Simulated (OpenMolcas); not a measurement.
# A workflow on CH6BNO2 (SMILES OBNCO)

We compute the energy (singlet CH6BNO2, HF/ANO-XS-VDZP), then the vertical excitations (singlet CH6BNO2, CASSCF(6,5)/ANO-XS-VDZP), then energy and gradient (singlet CH6BNO2, CASSCF(6,5)/ANO-XS-VDZP), then the excited states (singlet CH6BNO2, CASSCF(6,5)/ANO-XS-VDZP), then a single-point energy (singlet CH6BNO2, DMRG(6,5)/ANO-XS-VDZP), then the vertical excitations (singlet CH6BNO2, RASSCF(6,7)/ANO-XS-VDZP), then the vertical excitations (singlet CH6BNO2, PC-NEVPT2(6,5)/ANO-XS-VDZP) of CH6BNO2. 

The calculation is run with OpenMolcas 26.06.

1 further run of the same task is left out (it didn't finish).

### Step 1. The system as given

The species is CH6BNO2 (11 atoms), meant as a singlet with charge 0. SMILES: `OBNCO`. The coordinates come from a PBE0-D4/def2-TZVP relaxation. This is a higher conformer, about 10 kJ/mol above the lowest found by a separate search.

Bond lengths: O1–B2 1.362 Å, B2–N3 1.416 Å, N3–C4 1.423 Å, C4–O5 1.424 Å, O1–H6 0.965 Å, B2–H7 1.197 Å, N3–H8 1.004 Å, C4–H9 1.100 Å, C4–H10 1.096 Å, O5–H11 0.962 Å. Some angles: O1–B2–N3 121.8°, B2–N3–C4 124.5°, N3–C4–O5 109.1°, O1–B2–H7 118.8°, N3–B2–H7 119.3°, B2–O1–H6 111.4°, B2–N3–H8 119.6°, C4–N3–H8 115.8°, N3–C4–H9 110.6°, N3–C4–H10 109.5°.

### Step 2. The energy at HF/ANO-XS-VDZP (DKH2, RICD fitting) (run 1)

File step1.input:

```
* CH6BNO2 Hartree-Fock

&gateway
 coord
 11
 angstrom
 O       -0.365300       1.867300       0.524000
 B       -0.151000       0.776300       1.310700
 N        0.041300      -0.514500       0.761600
 C       -0.074500      -0.827100      -0.621300
 O        0.833500      -0.016400      -1.360600
 H       -0.145900       1.684700      -0.397300
 H       -0.135500       0.915900       2.499600
 H        0.344000      -1.265700       1.354800
 H       -1.095800      -0.629000      -0.978300
 H        0.142100      -1.890000      -0.774600
 H        0.672700      -0.158500      -2.298200
 basis=ANO-XS-VDZP
 group=NoSym
 ricd

&seward
 relativistic=R02E00

&scf
 prorbitals=1 2
```

Run with:

```sh
$ export MOLCAS_MEM=1860
$ pymolcas step1.input > step1.log
```

Log:

```text
--- Start Module: gateway ---
[...]
--- Stop Module: gateway /rc=_RC_ALL_IS_WELL_ ---
--- Start Module: seward ---
[...]
      Basis functions          100
--- Stop Module: seward /rc=_RC_ALL_IS_WELL_ ---
[...]
--- Start Module: scf ---
[...]
       Convergence after  11 Iterations
[...]
::    Total SCF energy                               -270.4547893474
[...]
      Total spin, S                                     0.0000000000
[...]
      Total electronic charge=   40.000000
      Total            charge=   -0.000000
[...]
      Dipole Moment (debye):
      Origin of the operator (angstrom)=    0.0705    0.2621    0.0488
                   X= -3.6259E-01               Y= -3.2907E+00               Z= -2.4627E+00           Total=  4.1262E+00
      Quadrupole Moment (debye*angstrom):
[...]
--- Stop Module: scf /rc=_RC_ALL_IS_WELL_ ---
[...]
```

Wall time 5.4 s (1 thread of Intel Xeon Platinum 8259CL at 2.50GHz (Skylake/Cascade Lake), shared host); peak memory 0.085 GiB.

### Step 3. The excited states at CASSCF(6,5)/ANO-XS-VDZP (DKH2, RICD fitting, 4 states averaged) (run 2)

File step2.inp:

```
&GATEWAY
  Coord
  11
  angstrom
  O       -0.365300       1.867300       0.524000
  B       -0.151000       0.776300       1.310700
  N        0.041300      -0.514500       0.761600
  C       -0.074500      -0.827100      -0.621300
  O        0.833500      -0.016400      -1.360600
  H       -0.145900       1.684700      -0.397300
  H       -0.135500       0.915900       2.499600
  H        0.344000      -1.265700       1.354800
  H       -1.095800      -0.629000      -0.978300
  H        0.142100      -1.890000      -0.774600
  H        0.672700      -0.158500      -2.298200
  Basis
  ANO-XS-VDZP
  Group
  NoSym
  RICD

&SEWARD
  Relativistic
  R02E00

&RASSCF
  FileOrb
  $CurrDir/step1.ScfOrb
  Spin
  1
  Nactel
  6 0 0
  Inactive
  17
  Ras2
  5
  CIRoot
  4 4 1
  OrbListing
  Nothing
```

Run with:

```sh
$ export MOLCAS_MEM=1860
$ pymolcas step2.inp > step2.log
```

Log:

```text
--- Start Module: gateway ---
[...]
--- Stop Module: gateway /rc=_RC_ALL_IS_WELL_ ---
--- Start Module: seward ---
[...]
      Basis functions          100
--- Stop Module: seward /rc=_RC_ALL_IS_WELL_ ---
[...]
--- Start Module: rasscf ---
[...]
      Number of active orbitals                  5
[...]
      Spin quantum number                      0.0
[...]
      Active orbitals                            5
[...]
      Number of CSFs                            50
[...]
      Number of root(s) required                 4
[...]
      Convergence after 32 iterations
[...]
      printout of CI-coefficients larger than  0.05 for root  1
      energy=    -270.445526
      conf/sym  11111     Coeff  Weight
             1  22200  -0.99491 0.98985
            17  u220d   0.07643 0.00584
            38  02202   0.05429 0.00295
[...]
      Natural orbitals and occupation numbers for root  1
      sym 1:   1.993390   1.999845   1.999692   0.000238   0.006835
      Natural orbitals and occupation numbers for root  2
      sym 1:   1.999289   1.995892   1.013299   0.004513   0.987007
      Natural orbitals and occupation numbers for root  3
      sym 1:   1.992422   1.027322   1.973034   0.974850   0.032372
      Natural orbitals and occupation numbers for root  4
      sym 1:   1.994515   1.985860   1.056763   0.945986   0.016877
      ************************************************************************************************************************
      *                                                    Final results                                                     *
[...]
::    RASSCF root number  1 Total energy:   -270.44552553
::    RASSCF root number  2 Total energy:   -270.15118542
::    RASSCF root number  3 Total energy:   -270.11270853
::    RASSCF root number  4 Total energy:   -270.08264139
[...]
      Total electronic charge=   40.000000
      Total            charge=   -0.000000
[...]
      Dipole Moment (debye):
      Origin of the operator (angstrom)=    0.0705    0.2621    0.0488
                   X= -1.1662E+00               Y= -4.0868E+00               Z=  7.1214E+00           Total=  8.2931E+00
      Quadrupole Moment (debye*angstrom):
[...]
--- Stop Module: rasscf /rc=_RC_ALL_IS_WELL_ ---
[...]
```

Run time: 18 s. Hardware: 1 thread of Intel Xeon Platinum 8259CL at 2.50GHz (Skylake/Cascade Lake), shared host; peak memory 0.085 GiB.

The roots found:

```csv
excited state,energy (eV)
1,8.009
2,9.056
3,9.875
```

### Step 4. Energy and forces at CASSCF(6,5)/ANO-XS-VDZP (DKH2, RICD fitting, root 4, 4 states averaged) (run 3)

File step3.input:

```
>>> EXPORT MOLCAS_PRINT=2
&GATEWAY
Coord
11
angstrom
O       -0.365300       1.867300       0.524000
B       -0.151000       0.776300       1.310700
N        0.041300      -0.514500       0.761600
C       -0.074500      -0.827100      -0.621300
O        0.833500      -0.016400      -1.360600
H       -0.145900       1.684700      -0.397300
H       -0.135500       0.915900       2.499600
H        0.344000      -1.265700       1.354800
H       -1.095800      -0.629000      -0.978300
H        0.142100      -1.890000      -0.774600
H        0.672700      -0.158500      -2.298200
Basis=ANO-XS-VDZP
Group=NoSym
RICD
&SEWARD
Relativistic=R02E00
&RASSCF
FileOrb=$CurrDir/step2.RasOrb
Spin=1
Nactel=6 0 0
Inactive=17
Ras2=5
CIRoot=4 4 1
RlxRoot=4
OrbListing=Nothing
&ALASKA
```

Run with:

```sh
$ export MOLCAS_MEM=1860
$ pymolcas step3.input > step3.log
```

Log, shortened:

```text
--- Start Module: gateway ---
[...]
--- Stop Module: gateway /rc=_RC_ALL_IS_WELL_ ---
[...]
      Basis functions          100
[...]
      Number of active orbitals                  5
[...]
      Spin quantum number                      0.0
[...]
      Active orbitals                            5
[...]
      Number of CSFs                            50
[...]
      Number of root(s) required                 4
[...]
      Convergence after  4 iterations
[...]
      printout of CI-coefficients larger than  0.05 for root  1
      energy=    -270.445526
      conf/sym  11111     Coeff  Weight
             1  22200  -0.99491 0.98985
            17  u220d   0.07643 0.00584
            38  02202   0.05429 0.00295
[...]
      Natural orbitals and occupation numbers for root  1
      sym 1:   1.993390   1.999845   1.999692   0.000238   0.006835
      Natural orbitals and occupation numbers for root  2
      sym 1:   1.999289   1.995893   1.013294   0.004512   0.987012
      Natural orbitals and occupation numbers for root  3
      sym 1:   1.992422   1.027325   1.973031   0.974847   0.032374
      Natural orbitals and occupation numbers for root  4
      sym 1:   1.994514   1.985857   1.056761   0.945988   0.016879
      ************************************************************************************************************************
      *                                                    Final results                                                     *
[...]
::    RASSCF root number  1 Total energy:   -270.44552576
::    RASSCF root number  2 Total energy:   -270.15118554
::    RASSCF root number  3 Total energy:   -270.11270686
::    RASSCF root number  4 Total energy:   -270.08264272
[...]
      Total electronic charge=   40.000000
      Total            charge=   -0.000000
[...]
--- Start Module: mclr ---
[...]
      Dipole Moment (debye):
      Origin of the operator (angstrom)=    0.0705    0.2621    0.0488
                   X= -4.2885E-02               Y= -3.8831E+00               Z=  2.4069E+00           Total=  4.5687E+00
      Quadrupole Moment (debye*angstrom):
[...]
--- Stop Module: mclr /rc=_RC_ALL_IS_WELL_ ---
[...]
--- Start Module: alaska ---
[...]
--- Stop Module: alaska /rc=_RC_ALL_IS_WELL_ ---
[...]
```

It took 16 s on 1 thread of Intel Xeon Platinum 8259CL at 2.50GHz (Skylake/Cascade Lake), shared host; peak memory 0.097 GiB.

The roots found:

```csv
excited state,energy (eV)
1,8.009
2,9.056
3,9.875
```

### Step 5. The excited states at CASSCF(6,5)/ANO-XS-VDZP (DKH2, RICD fitting, PCM water, 4 states averaged) (run 4)

File step4.inp:

```
&gateway
 coord
 11
 angstrom
 O       -0.365300       1.867300       0.524000
 B       -0.151000       0.776300       1.310700
 N        0.041300      -0.514500       0.761600
 C       -0.074500      -0.827100      -0.621300
 O        0.833500      -0.016400      -1.360600
 H       -0.145900       1.684700      -0.397300
 H       -0.135500       0.915900       2.499600
 H        0.344000      -1.265700       1.354800
 H       -1.095800      -0.629000      -0.978300
 H        0.142100      -1.890000      -0.774600
 H        0.672700      -0.158500      -2.298200
 basis=ANO-XS-VDZP
 group=NoSym
 ricd
 rf-input
 PCM-Model
 Solvent=water
 End of RF-Input

&seward
 relativistic=R02E00

&rasscf
 fileorb=$CurrDir/step2.RasOrb
 spin=1
 nactel=6 0 0
 inactive=17
 ras2=5
 ciroot=4 4 1
 orblisting=Nothing
 rfroot=1
```

Run with:

```sh
$ export MOLCAS_MEM=1860
$ pymolcas step4.inp > step4.log
```

Log:

```text
--- Start Module: gateway ---
[...]
--- Stop Module: gateway /rc=_RC_ALL_IS_WELL_ ---
--- Start Module: seward ---
[...]
      Basis functions          100
--- Stop Module: seward /rc=_RC_ALL_IS_WELL_ ---
[...]
--- Start Module: rasscf ---
[...]
      Number of active orbitals                  5
[...]
      Spin quantum number                      0.0
[...]
      Active orbitals                            5
[...]
      Number of CSFs                            50
[...]
      Number of root(s) required                 4
[...]
      Convergence after 44 iterations
[...]
      printout of CI-coefficients larger than  0.05 for root  1
      energy=    -270.479215
      conf/sym  11111     Coeff  Weight
             1  22200  -0.97395 0.94859
             2  22ud0   0.20430 0.04174
            17  u220d   0.06644 0.00441
[...]
      Natural orbitals and occupation numbers for root  1
      sym 1:   1.992980   1.999580   1.991093   0.008989   0.007357
      Natural orbitals and occupation numbers for root  2
      sym 1:   1.988164   1.998450   1.278627   0.720723   0.014036
      Natural orbitals and occupation numbers for root  3
      sym 1:   1.996163   1.999494   1.112300   0.009020   0.883024
      Natural orbitals and occupation numbers for root  4
      sym 1:   1.994205   0.976664   1.997015   1.025428   0.006688
      ************************************************************************************************************************
      *                                                    Final results                                                     *
[...]
::    RASSCF root number  1 Total energy:   -270.47921526
::    RASSCF root number  2 Total energy:   -270.16631659
::    RASSCF root number  3 Total energy:   -270.15569860
::    RASSCF root number  4 Total energy:   -270.10493223
[...]
      Total electronic charge=   40.000000
      Total            charge=   -0.000000
[...]
      Dipole Moment (debye):
      Origin of the operator (angstrom)=    0.0705    0.2621    0.0488
                   X= -8.3352E-02               Y= -4.8075E+00               Z= -3.2443E+00           Total=  5.8004E+00
      Quadrupole Moment (debye*angstrom):
[...]
--- Stop Module: rasscf /rc=_RC_ALL_IS_WELL_ ---
[...]
```

Wall time 56 s (1 thread of Intel Xeon Platinum 8259CL at 2.50GHz (Skylake/Cascade Lake), shared host); peak memory 0.085 GiB.

The roots found:

```
excited state  energy (eV)
            1        8.514
            2        8.803
            3       10.185
```

(Part 1 of 2 ends here.)
